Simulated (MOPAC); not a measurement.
# BSiH4SClO (SMILES [SiH3]OB(S)Cl) at PM6-D3

What is the vertical ionisation energy of BSiH4SClO at PM6-D3? 

The calculation is run with MOPAC 23.2.5.

13 further runs of the same task are left out: 13 set aside as unsound or not needed.

**1. The system as given**

BSiH4SClO: 9 atoms, total charge 0, spin state singlet. SMILES: `[SiH3]OB(S)Cl`. The shape was relaxed beforehand at PM6-D3. This is one conformer, not always the lowest.

Bond lengths: Si1–O2 1.663 Å, O2–B3 1.339 Å, B3–S4 1.796 Å, B3–Cl5 1.767 Å, Si1–H6 1.464 Å, Si1–H7 1.464 Å, Si1–H8 1.464 Å, S4–H9 1.353 Å. Some angles: Si1–O2–B3 179.8°, O2–B3–S4 116.5°, O2–B3–Cl5 118.8°, S4–B3–Cl5 124.7°, O2–Si1–H6 107.2°, O2–Si1–H7 107.8°, O2–Si1–H8 107.7°, B3–S4–H9 99.0°, H6–Si1–H7 111.5°, H6–Si1–H8 111.4°.

**2. Vibrational wavenumbers at PM6-D3**

File bclh4ossi.mop:

```
PM6-D3 FORCE THERMO(298,398,100) AUX(PRECISION=6) T=10M THREADS=1


Si     1.162993 +1     0.497013 +1     1.298668 +1
O      0.049133 +1     0.250251 +1     0.088405 +1
B     -0.849500 +1     0.055760 +1    -0.884979 +1
S     -1.045938 +1    -1.630994 +1    -1.470269 +1
Cl    -1.750748 +1     1.444694 +1    -1.501846 +1
H      2.391049 +1     0.979398 +1     0.664095 +1
H      0.608765 +1     1.490572 +1     2.219717 +1
H      1.379049 +1    -0.783899 +1     1.973428 +1
H     -1.998491 +1    -1.421061 +1    -2.407321 +1
```

Command:

```sh
$ mopac bclh4ossi.mop
```

bclh4ossi.out:

```text
MOPAC v23.2.5
PM6-D3 CALCULATION RESULTS
[...]
           Empirical Formula: H4 O Si B S Cl  =     9 atoms
      MOLECULAR POINT GROUP   :   C1
[...]
 DIPOLE           X         Y         Z       TOTAL
 POINT-CHG.    -1.018    -0.263    -0.085     1.054
 HYBRID         0.644    -0.148    -0.048     0.663
 SUM           -0.373    -0.411    -0.133     0.571
          GRADIENT NORM =   0.04408
[...]
          ZERO POINT ENERGY      26.821 KCAL/MOL
[...]
 FREQUENCY            62.71         Si1 -- H 8         +33.2% (642.9%)      0.8%
[...]
 FREQUENCY            74.97         Si1 -- O 2         +24.2% (416.7%)      0.0%
[...]
 FREQUENCY          2132.22         Si1 -- H 8         +33.3% ( 57.4%)     96.1%
[...]
 FREQUENCY          2141.12         Si1 -- H 8         +64.9% ( 81.2%)     99.6%
[...]
 FREQUENCY          2141.72         Si1 -- H 6         +56.9% ( 76.0%)     99.0%
[...]
 FREQUENCY          2676.69         S 4 -- H 9         +99.9% (100.0%)    100.0%
[...]
   TEMP. (K)   PARTITION FUNCTION   H.O.F.    ENTHALPY  HEAT CAPACITY ENTROPY
                                   KCAL/MOL   CAL/MOLE    CAL/K/MOL  CAL/K/MOL
 298.00  VIB.     0.1310D+03                  3111.1046    19.3649    20.1287
         ROT.     0.4250D+06                   888.2803     2.9808    28.7347
         INT.     0.5569D+08                  3999.3849    22.3457    48.8633
         TRA.     0.1375D+28                  1480.4672     4.9680    40.4151
         TOT.                     -148.897    5479.8521    27.3137    89.2784
 298.00  VIB.     0.1310D+03                  3111.1046    19.3649    20.1287
         ROT.     0.4250D+06                   888.2803     2.9808    28.7347
[...]
           FORCE CONSTANT IN CARTESIAN COORDINATES (Millidynes/A)
    ATOM   CHEMICAL       X               Y               Z
   NUMBER   SYMBOL  FORCE CONSTANT  FORCE CONSTANT  FORCE CONSTANT
      1      Si        5.936413        4.516588        4.557185
      2       O        8.756682        1.006247        0.674510
      3       B        7.766715        4.498008        1.362743
      4       S        4.716895        3.187186        0.415477
      5      Cl        1.201754        2.475137        0.317712
      6       H        0.502656        0.345597        2.361241
      7       H        0.514780        2.105545        0.588922
      8       H        0.515842        1.589691        1.103302
      9       H        3.817178        0.577108        0.095759
[...]
 * JOB ENDED NORMALLY *
[...]
```

Run time: 0.28 s. Hardware: 1 thread of Intel Xeon 6975P-C (Granite Rapids), shared host.

**3. The doublet cation: the energy at PM6-D3**

File input.mop:

```
PM6-D3 CHARGE=1 UHF DOUBLET DISP 1SCF AUX(PRECISION=6) T=10M THREADS=1
BClH4OSSi

Si 1.162993 1 0.497013 1 1.298668 1
O 0.049133 1 0.250251 1 0.088405 1
B -0.849500 1 0.055760 1 -0.884979 1
S -1.045938 1 -1.630994 1 -1.470269 1
Cl -1.750748 1 1.444694 1 -1.501846 1
H 2.391049 1 0.979398 1 0.664095 1
H 0.608765 1 1.490572 1 2.219717 1
H 1.379049 1 -0.783899 1 1.973428 1
H -1.998491 1 -1.421061 1 -2.407321 1
```

Command:

```sh
$ mopac input.mop
```

input.out:

```text
MOPAC v23.2.5
PM6-D3 CALCULATION RESULTS
[...]
           Empirical Formula: H4 O Si B S Cl  =     9 atoms
      MOLECULAR POINT GROUP   :   C1
[...]
     SCF FIELD WAS ACHIEVED
[...]
                              SUM =         67.43666 KCAL/MOL = FINAL HEAT OF FORMATION
          TOTAL ENERGY            =       -898.05566 EV
          ELECTRONIC ENERGY       =      -2651.21053 EV
          CORE-CORE REPULSION     =       1753.15487 EV
          COSMO AREA              =        154.84 SQUARE ANGSTROMS
          COSMO VOLUME            =        149.08 CUBIC ANGSTROMS
          IONIZATION POTENTIAL    =         14.567542 EV
          ALPHA SOMO LUMO (EV)    =        -14.577 -6.768
          BETA  SOMO LUMO (EV)    =        -14.568 -8.950
          NO. OF ALPHA ELECTRONS  =         15
          NO. OF BETA  ELECTRONS  =         14
          MOLECULAR WEIGHT        =        126.4395         POINT GROUP:  C1
[...]
                             CARTESIAN COORDINATES
   1   Si        1.162993000     0.497013000     1.298668000
   2    O        0.049133000     0.250251000     0.088405000
   3    B       -0.849500000     0.055760000    -0.884979000
   4    S       -1.045938000    -1.630994000    -1.470269000
   5   Cl       -1.750748000     1.444694000    -1.501846000
   6    H        2.391049000     0.979398000     0.664095000
   7    H        0.608765000     1.490572000     2.219717000
   8    H        1.379049000    -0.783899000     1.973428000
   9    H       -1.998491000    -1.421061000    -2.407321000
           Empirical Formula: H4 O Si B S Cl  =     9 atoms
      MOLECULAR POINT GROUP   :   C1
[...]
              NET ATOMIC CHARGES AND DIPOLE CONTRIBUTIONS
  ATOM NO.   TYPE          CHARGE      No. of ELECS.   s-Pop       p-Pop       d-Pop
    1         Si           0.442135        3.5579     1.17494     1.65150     0.73143
    2          O          -0.506062        6.5061     1.59672     4.90934
    3          B           0.434593        2.5654     0.93954     1.62587
    4          S           0.499410        5.5006     1.88732     3.43461     0.17866
    5         Cl          -0.030461        7.0305     1.99368     5.03314     0.00364
    6          H          -0.010524        1.0105     1.01052
    7          H          -0.006949        1.0069     1.00695
    8          H          -0.019108        1.0191     1.01911
    9          H           0.196966        0.8030     0.80303
 DIPOLE           X         Y         Z       TOTAL
 POINT-CHG.    -1.215    -5.607    -2.534     6.272
 HYBRID        -0.331    -0.293    -0.399     0.595
 SUM           -1.547    -5.899    -2.933     6.767
[...]
                    (S**2)  =    0.760843
[...]
 * JOB ENDED NORMALLY *
[...]
```

Wall time 0.04 s (1 thread of Intel Xeon 6975P-C (Granite Rapids), shared host).

**4. Outcome**

Level: PM6-D3.

```
                                          quantity            value
                  run 2, PM6-D3: heat of formation  -148.9 kcal/mol
         run 2, PM6-D3: lowest harmonic wavenumber          63 cm⁻¹
        run 2, PM6-D3: highest harmonic wavenumber        2677 cm⁻¹
                  run 2, PM6-D3: zero-point energy     112.2 kJ/mol
                      doublet cation: total energy     -33.00294 Eh
        doublet cation: HOMO energy (over α and β)        -14.57 eV
        doublet cation: LUMO energy (over α and β)         -8.95 eV
                 doublet cation: dispersion energy     -8.95 kJ/mol
                 doublet cation: heat of formation    67.4 kcal/mol
                              doublet cation: ⟨S²⟩            0.761
vertical ionisation energy (to the doublet cation)         9.381 eV
```

**Reading.** The vertical ionisation energy comes to 9.38 eV (216 kcal/mol). All 21 modes (run 2, PM6-D3) are real, so the shape is a minimum at this level.
